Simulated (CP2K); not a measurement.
# GFN2-xTB run of C2H4AlF (SMILES F[CH]1[CH2][AlH]1)

Aim: the vertical ionisation energy of C2H4AlF at GFN2-xTB, from 2 runs. 

The results are computed with CP2K 2026.2.

2 further runs of the same task are left out: 2 set aside as unsound or not needed.

## 1. The system as given

C2H4AlF has 8 atoms, charge 0, and is taken as a singlet. SMILES: `F[CH]1[CH2][AlH]1`. The shape comes from GFN2-xTB, which is rough for such elements, and wasn't checked as a minimum.

Bond lengths: F1–C2 1.384 Å, C2–Al4 1.968 Å, C3–Al4 1.947 Å, C2–H5 1.102 Å, C3–H6 1.094 Å, C3–H7 1.089 Å, Al4–H8 1.550 Å. Angles: F1–C2–Al4 138.1°, C2–Al4–C3 49.5°, F1–C2–H5 105.1°, Al4–C2–H5 115.3°, C2–Al4–H8 153.1°, C3–Al4–H8 157.4°, Al4–C3–H6 110.1°, Al4–C3–H7 139.6°, H6–C3–H7 107.3°. A long bond or contact: C2–C3 1.638 Å.

## 2. The energy at GFN2-xTB

mol.inp

```
&global
  project mol
  run_type ENERGY
  print_level MEDIUM
&end global
&force_eval
  method Quickstep
  &dft
    charge 0
    multiplicity 1
    &qs
      method XTB
      eps_default 1.0E-10
      &xtb
        gfn_type TBLITE
        &tblite
          method GFN2
        &end tblite
        check_atomic_charges F
      &end xtb
    &end qs
    &poisson
      periodic NONE
      poisson_solver ANALYTIC
    &end poisson
    &scf
      scf_guess ATOMIC
      eps_scf 1.0E-07
      max_scf 150
      added_mos 2
      &diagonalization
        algorithm STANDARD
      &end diagonalization
      &mixing
        method DIRECT_P_MIXING
        alpha 0.4
      &end mixing
    &end scf
    &print
      &moments
        periodic F
        reference COM
        max_moment 1
      &end moments
      &mo ON
        energies T
        occupation_numbers T
        ndigits 6
        &each
          qs_scf 0
        &end each
        add_last NUMERIC
      &end mo
      &hirshfeld OFF
      &end hirshfeld
    &end print
  &end dft
  &subsys
    &cell
      abc [angstrom] 13.6 13.7 13
      periodic NONE
    &end cell
    &coord
      F      4.980185     6.679875     7.040875
      C      6.360915     6.609665     6.974765
      C      7.011945     7.810805     6.071805
      Al     7.737915     6.045505     5.687175
      H      6.703465     6.706795     8.017195
      H      6.282775     8.092355     5.306265
      H      7.277735     8.716425     6.615325
      H      8.619815     4.983575     4.982805
    &end coord
  &end subsys
&end force_eval
```

Run with:

```bash
$ OMP_NUM_THREADS=1 cp2k.psmp -i mol.inp > mol.out 2>&1
```

The program printed:

```text
CP2K| version string:                                       CP2K version 2026.2
[...]
 GLOBAL| Method name                                                        CP2K
[...]
 GLOBAL| Run type                                                         ENERGY
[...]
                             - Atoms:                                          8
[...]
                             - Spherical basis functions:                     25
[...]
 Number of electrons:                                                         22
[...]
  *** SCF run converged in    28 steps ***
[...]
  Fermi energy:                                                -0.30972978052948
[...]
 TB_DIPOLE| Moment [Debye]          2.97801350      -0.50249632      -1.19964173
 TB_DIPOLE| Derivative [a.u.]       0.00000000       0.00000000       0.00000000
[...]
 ENERGY| Total FORCE_EVAL ( QS ) energy [hartree]            -12.015458627909702
[...]
```

It took 0.95 s on 1 thread of Intel Xeon 6975P-C (Granite Rapids), shared host; peak memory 0.19 GiB.

## 3. The doublet cation at the same level

calc.inp

```
&GLOBAL
    PROJECT_NAME calc
    RUN_TYPE ENERGY
    PRINT_LEVEL MEDIUM
&END GLOBAL

&FORCE_EVAL
    METHOD QS
    &DFT
        CHARGE 1
        MULTIPLICITY 2
        UKS T
        &QS
            METHOD XTB
            EPS_DEFAULT 1.0E-10
            &XTB
                GFN_TYPE TBLITE
                &TBLITE
                    METHOD GFN2
                &END TBLITE
                CHECK_ATOMIC_CHARGES F
            &END XTB
        &END QS
        &POISSON
            PERIODIC NONE
            POISSON_SOLVER ANALYTIC
        &END POISSON
        &SCF
            SCF_GUESS ATOMIC
            EPS_SCF 1.0E-07
            MAX_SCF 150
            ADDED_MOS 4
            &DIAGONALIZATION
                ALGORITHM STANDARD
            &END DIAGONALIZATION
            &MIXING
                METHOD DIRECT_P_MIXING
                ALPHA 0.4
            &END MIXING
            &SMEAR ON
                METHOD FERMI_DIRAC
                ELECTRONIC_TEMPERATURE [K] 300
            &END SMEAR
        &END SCF
        &PRINT
            &MOMENTS
                PERIODIC F
                REFERENCE COM
                MAX_MOMENT 1
            &END MOMENTS
            &MO ON
                ENERGIES T
                OCCUPATION_NUMBERS T
                NDIGITS 6
                &EACH
                    QS_SCF 0
                &END EACH
                ADD_LAST NUMERIC
            &END MO
            &HIRSHFELD OFF
            &END HIRSHFELD
        &END PRINT
    &END DFT
    ! structure
    &SUBSYS
        &CELL
            ABC 13.6 13.7 13
            PERIODIC NONE
        &END CELL
        &COORD
            F      4.980185     6.679875     7.040875
            C      6.360915     6.609665     6.974765
            C      7.011945     7.810805     6.071805
            Al     7.737915     6.045505     5.687175
            H      6.703465     6.706795     8.017195
            H      6.282775     8.092355     5.306265
            H      7.277735     8.716425     6.615325
            H      8.619815     4.983575     4.982805
        &END COORD
    &END SUBSYS
&END FORCE_EVAL
```

Run with:

```bash
$ OMP_NUM_THREADS=1 cp2k.psmp -i calc.inp -o calc.out
```

The program printed:

```text
CP2K| version string:                                       CP2K version 2026.2
[...]
 GLOBAL| Method name                                                        CP2K
[...]
 GLOBAL| Run type                                                         ENERGY
[...]
                             - Atoms:                                          8
[...]
                             - Spherical basis functions:                     25
[...]
 Number of electrons:                                                         11
[...]
  *** SCF run converged in    29 steps ***
[...]
  Fermi energy:                                                -0.60552006403739
[...]
 TB_DIPOLE| Moment [Debye]          4.19870927       0.47811654      -1.16769007
 TB_DIPOLE| Derivative [a.u.]       0.00000000       0.00000000       0.00000000
[...]
 ENERGY| Total FORCE_EVAL ( QS ) energy [hartree]            -11.539603810645584
[...]
```

It took 0.94 s on 1 thread of Intel Xeon 6975P-C (Granite Rapids), shared host; peak memory 0.18 GiB.

## 4. Results

At GFN2-xTB:

| quantity | value |
| --- | --- |
| singlet C2H4AlF: total energy | -12.01546 Eh |
| singlet C2H4AlF: dipole moment (from atomic charges alone) | 3.25 D |
| singlet C2H4AlF: HOMO energy | -9.61 eV |
| singlet C2H4AlF: LUMO energy | -7.53 eV |
| singlet C2H4AlF: HOMO–LUMO gap | 2.07 eV |
| doublet cation: total energy | -11.53960 Eh |
| doublet cation: HOMO energy (highest over α and β) | -16.64 eV |
| doublet cation: LUMO energy (lowest over α and β) | -16.32 eV |
| vertical ionisation energy (to the doublet cation) | 12.949 eV |

What this shows: Removing an electron at fixed nuclei costs 12.95 eV (1249 kJ/mol). xTB total energies overstate such differences by several eV unless an empirical shift is taken off; none is applied here. The dipole (singlet C2H4AlF) comes from point charges on the atoms alone, without atomic dipoles, so it is partial.
